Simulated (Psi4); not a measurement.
**CH5BO2 (SMILES COBO): r2SCAN/6-311+G(d,p) (sweep point 7)**

What is the vertical singlet–triplet gap of CH5BO2 at r2SCAN/6-311+G** (sweep point 7)? 

The calculation is run with Psi4 1.11.

### 1 The system as given

The species is CH5BO2 (9 atoms), meant as a singlet with charge 0. As SMILES, `COBO`. The shape is that of a PBE0-D4/def2-TZVP optimisation. This is one conformer, not always the lowest.

Bond lengths: C1–O2 1.410 Å, O2–B3 1.356 Å, B3–O4 1.356 Å, C1–H5 1.094 Å, C1–H6 1.092 Å, C1–H7 1.092 Å, B3–H8 1.199 Å, O4–H9 0.962 Å. Some angles: C1–O2–B3 121.7°, O2–B3–O4 119.6°, O2–C1–H5 111.5°, O2–C1–H6 109.2°, O2–C1–H7 109.3°, O2–B3–H8 121.8°, O4–B3–H8 118.6°, B3–O4–H9 112.1°, H5–C1–H6 109.1°, H5–C1–H7 109.0°.

### 2 A single-point energy at r2SCAN/6-311+G(d,p) (sweep point 7)

Input file calc.dat:

```
memory 1600 mb

molecule mol {
  0 1
  C      0.281800     0.801900    -1.057400
  O     -0.113500     0.454800     0.251000
  B     -0.134900    -0.834100     0.671600
  O     -0.524600    -1.118500     1.938500
  H      0.568100    -0.079800    -1.637600
  H      1.131400     1.486400    -1.006200
  H     -0.544800     1.307500    -1.561700
  H      0.183900    -1.738400    -0.047600
  H     -0.758900    -0.326300     2.432200
  symmetry c1
}

set {
  basis 6-311+G**
  puream true
  scf_type pk
  dft_radial_points 99
  dft_spherical_points 590
}

energy("r2scan")
print_variables()
```

The run is started by

```
psi4 -n 1 calc.dat calc.out
```

calc.out (excerpt; [...] marks lines left out):

```text
[...]
  Running in c1 symmetry.
[...]
  Nuclear repulsion =  115.438950461155656
[...]
  Multiplicity = 1
[...]
  Nalpha       = 16
  Nbeta        = 16
[...]
    Number of basis functions: 118
[...]
   @RKS iter   1:  -216.04520317720034   -3.61852e-01   8.43729e-03 ADIIS/DIIS
[...]
   @RKS iter   9:  -216.44689001956255   -1.05764e-07   3.14857e-07 DIIS
[...]
    Orbital Energies [Eh]
    ---------------------
    Doubly Occupied:
       1A    -18.970770     2A    -18.962754     3A    -10.087865
       4A     -6.659591     5A     -1.017018     6A     -0.983520
       7A     -0.671101     8A     -0.530640     9A     -0.491028
      10A     -0.442977    11A     -0.432616    12A     -0.354184
      13A     -0.339235    14A     -0.335143    15A     -0.292281
      16A     -0.273679
[...]
  @RKS Final Energy:  -216.44689001956255
   => Energetics <=
    Nuclear Repulsion Energy =            115.4389504611556561
    One-Electron Energy =                -523.5257655135578716
    Two-Electron Energy =                 220.1518500459718553
    DFT Exchange-Correlation Energy =     -28.5119250131321671
    Empirical Dispersion Energy =           0.0000000000000000
    VV10 Nonlocal Energy =                  0.0000000000000000
    Total Energy =                       -216.4468900195625451
[...]
 Multipole Moments:
 ------------------------------------------------------------------------------------
     Multipole            Electronic (a.u.)      Nuclear  (a.u.)        Total (a.u.)
 ------------------------------------------------------------------------------------
 L = 1.  Multiply by 2.5417464519 to convert [e a0] to [Debye]
 Dipole X            :         -1.0714841            1.1507181            0.0792340
 Dipole Y            :         -1.3707957            1.9946939            0.6238982
 Dipole Z            :          3.6567555           -4.0759431           -0.4191876
 Magnitude           :                                                    0.7558077
[...]
```

Run time: 31 s. Hardware: 1 thread of Intel Xeon 6975P-C (Granite Rapids), shared host; peak memory 0.72 GiB.

### 3 The triplet, same level

Input file calc.inp:

```
memory 1.6 GB

molecule m {
  0 3
  C      0.281800     0.801900    -1.057400
  O     -0.113500     0.454800     0.251000
  B     -0.134900    -0.834100     0.671600
  O     -0.524600    -1.118500     1.938500
  H      0.568100    -0.079800    -1.637600
  H      1.131400     1.486400    -1.006200
  H     -0.544800     1.307500    -1.561700
  H      0.183900    -1.738400    -0.047600
  H     -0.758900    -0.326300     2.432200
  symmetry c1
}

set globals {
  basis                6-311+G**
  reference            uks
  puream               true
  scf_type             pk
  dft_radial_points    99
  dft_spherical_points 590
  maxiter              100
}

energy("r2scan")
```

The run is started by

```
psi4 calc.inp calc.out -n 1
```

calc.out (excerpt; [...] marks lines left out):

```text
[...]
  Running in c1 symmetry.
[...]
  Nuclear repulsion =  115.438950461155656
[...]
  Multiplicity = 3
[...]
  Nalpha       = 17
  Nbeta        = 15
[...]
    Number of basis functions: 118
[...]
   @UKS iter   1:  -215.80602329375367   -1.22673e-01   7.60885e-03 ADIIS/DIIS
[...]
   @UKS iter  12:  -216.19104974468286   -4.70229e-08   6.99614e-07 DIIS
[...]
   @S^2 Observed:                2.009345300E+00
[...]
    Orbital Energies [Eh]
    ---------------------
    Alpha Occupied:
       1A    -19.073919     2A    -19.026102     3A    -10.138523
       4A     -6.624606     5A     -1.097698     6A     -1.044717
       7A     -0.727712     8A     -0.569384     9A     -0.543505
      10A     -0.510359    11A     -0.494855    12A     -0.408872
      13A     -0.391489    14A     -0.376106    15A     -0.367877
      16A     -0.307248    17A     -0.045922
    Alpha Virtual:
      18A     -0.017241    19A     -0.000796    20A      0.026218
      21A      0.036930    22A      0.037644    23A      0.064839
      24A      0.071275    25A      0.095791    26A      0.098053
[...]
  @UKS Final Energy:  -216.19104974468286
   => Energetics <=
    Nuclear Repulsion Energy =            115.4389504611556561
    One-Electron Energy =                -521.9880879344345885
    Two-Electron Energy =                 218.7606140112990261
    DFT Exchange-Correlation Energy =     -28.4025262827029294
    Empirical Dispersion Energy =           0.0000000000000000
    VV10 Nonlocal Energy =                  0.0000000000000000
    Total Energy =                       -216.1910497446828572
[...]
 Multipole Moments:
 ------------------------------------------------------------------------------------
     Multipole            Electronic (a.u.)      Nuclear  (a.u.)        Total (a.u.)
 ------------------------------------------------------------------------------------
 L = 1.  Multiply by 2.5417464519 to convert [e a0] to [Debye]
 Dipole X            :         -1.2070746            1.1507181           -0.0563564
 Dipole Y            :         -0.2100812            1.9946939            1.7846127
 Dipole Z            :          3.7836696           -4.0759431           -0.2922735
 Magnitude           :                                                    1.8092657
[...]
```

Run time: 58 s. Hardware: 1 thread of Intel Xeon 6975P-C (Granite Rapids), shared host; peak memory 0.73 GiB.

### 4 Results

Level: r2SCAN/6-311+G** (sweep point 7).

| quantity | value |
| --- | --- |
| singlet: total energy | -216.44689 Eh |
| singlet: dipole moment | 1.92 D |
| singlet: HOMO energy | -7.45 eV |
| singlet: LUMO energy | 0.19 eV |
| singlet: HOMO–LUMO gap | 7.64 eV |
| triplet: total energy | -216.19105 Eh |
| triplet: dipole moment | 4.60 D |
| triplet: HOMO energy (highest over α and β) | -1.25 eV |
| triplet: ⟨S²⟩ | 2.009 |
| vertical energy of the triplet above the singlet | 6.962 eV |

At this shape the triplet lies 6.96 eV (161 kcal/mol) above the singlet.
